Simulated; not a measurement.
## CH8BGeN, SMILES CN[BH][GeH3]: vertical energies of changing the electron count, step by step

Computed with an electronic-structure code through its Python package.

At the Python prompt:
```pycon
>>> import dft as az
>>> BASIS = "def2-SVPD"
>>> FUNCTIONAL = "B3LYP"
>>> def total_energy(molecule, charge=0, unpaired=0):
...     calc = molecule.calculation().basis(gaussian=BASIS).functional(FUNCTIONAL)
...     if charge:
...         calc = calc.charge(charge)
...     if unpaired:
...         calc = calc.spin("collinear", total=unpaired)
...     report = calc.run().report
...     if report["published_state_doubts"]:
...         print("  doubts:", report["published_state_doubts"])
...     return report["free_energy_ev"]
...
>>> geometry_ang = [
...     ("C", (-0.7689, 1.7128, 0.0908)),
...     ("N", (-0.7086, 0.4455, 0.7188)),
...     ("B", (0.5846, -0.2077, 0.3147)),
...     ("Ge", (0.6844, -1.9732, -0.6337)),
...     ("H", (-0.8158, 1.6454, -1.0462)),
...     ("H", (-1.7799, 2.242, 0.3732)),
...     ("H", (0.036, 2.4361, 0.3992)),
...     ("H", (-0.6403, 0.614, 1.7477)),
...     ("H", (1.6498, 0.3288, 0.6328)),
...     ("H", (1.3156, -1.8281, -1.9792)),
...     ("H", (1.3544, -3.0338, 0.2457)),
...     ("H", (-0.8344, -2.4369, -0.8298)),
... ]
>>> system = az.Crystal.molecule()
>>> for symbol, xyz in geometry_ang:
...     system = system.atom(symbol, xyz)
...
>>> # total-energy differences at one geometry
>>> parent = total_energy(system, 0, 0)

>>> cation = total_energy(system, 1, 1)
>>> print(f"E(N)   = {parent:.5f} eV")
E(N)   = -59842.95178 eV
>>> print(f"E(N-1) = {cation:.5f} eV  (1 unpaired)")
E(N-1) = -59834.31098 eV  (1 unpaired)
>>> print(f"vertical ionisation energy {cation - parent:.3f} eV")
vertical ionisation energy 8.641 eV
>>> anion = total_energy(system, -1, 1)
>>> print(f"E(N+1) = {anion:.5f} eV  (1 unpaired)")
E(N+1) = -59843.30473 eV  (1 unpaired)
>>> print(f"vertical electron affinity {parent - anion:.3f} eV" + ("" if anion < parent else " (unbound in this basis)"))
vertical electron affinity 0.353 eV
>>> print(f"fundamental gap IP - EA = {cation + anion - 2 * parent:.3f} eV")
fundamental gap IP - EA = 8.288 eV
```

At this unrelaxed geometry removing an electron costs 8.64 eV and adding one releases 0.35 eV.

What to keep in mind:
- Total energies depend on the basis set; only differences at equal settings carry meaning.
- The geometry is a force-field or estimated start, not a minimum of this method, and the basis set is short of its limit. All parts are taken at fixed geometry, without zero-point energy. At an unrelaxed start these energies can be a whole eV from those at the minimum, and a small affinity can change sign.
- b3lyp holds the VWN-RPA fit, as in Gaussian; the form of ORCA and Turbomole is b3lyp5.
- Run time: 40 s on 1 thread of Arm Neoverse V1, with other jobs on the host, peak memory 0.57 GiB.

(Lines on the test bed's own set-up are left out of the output.)
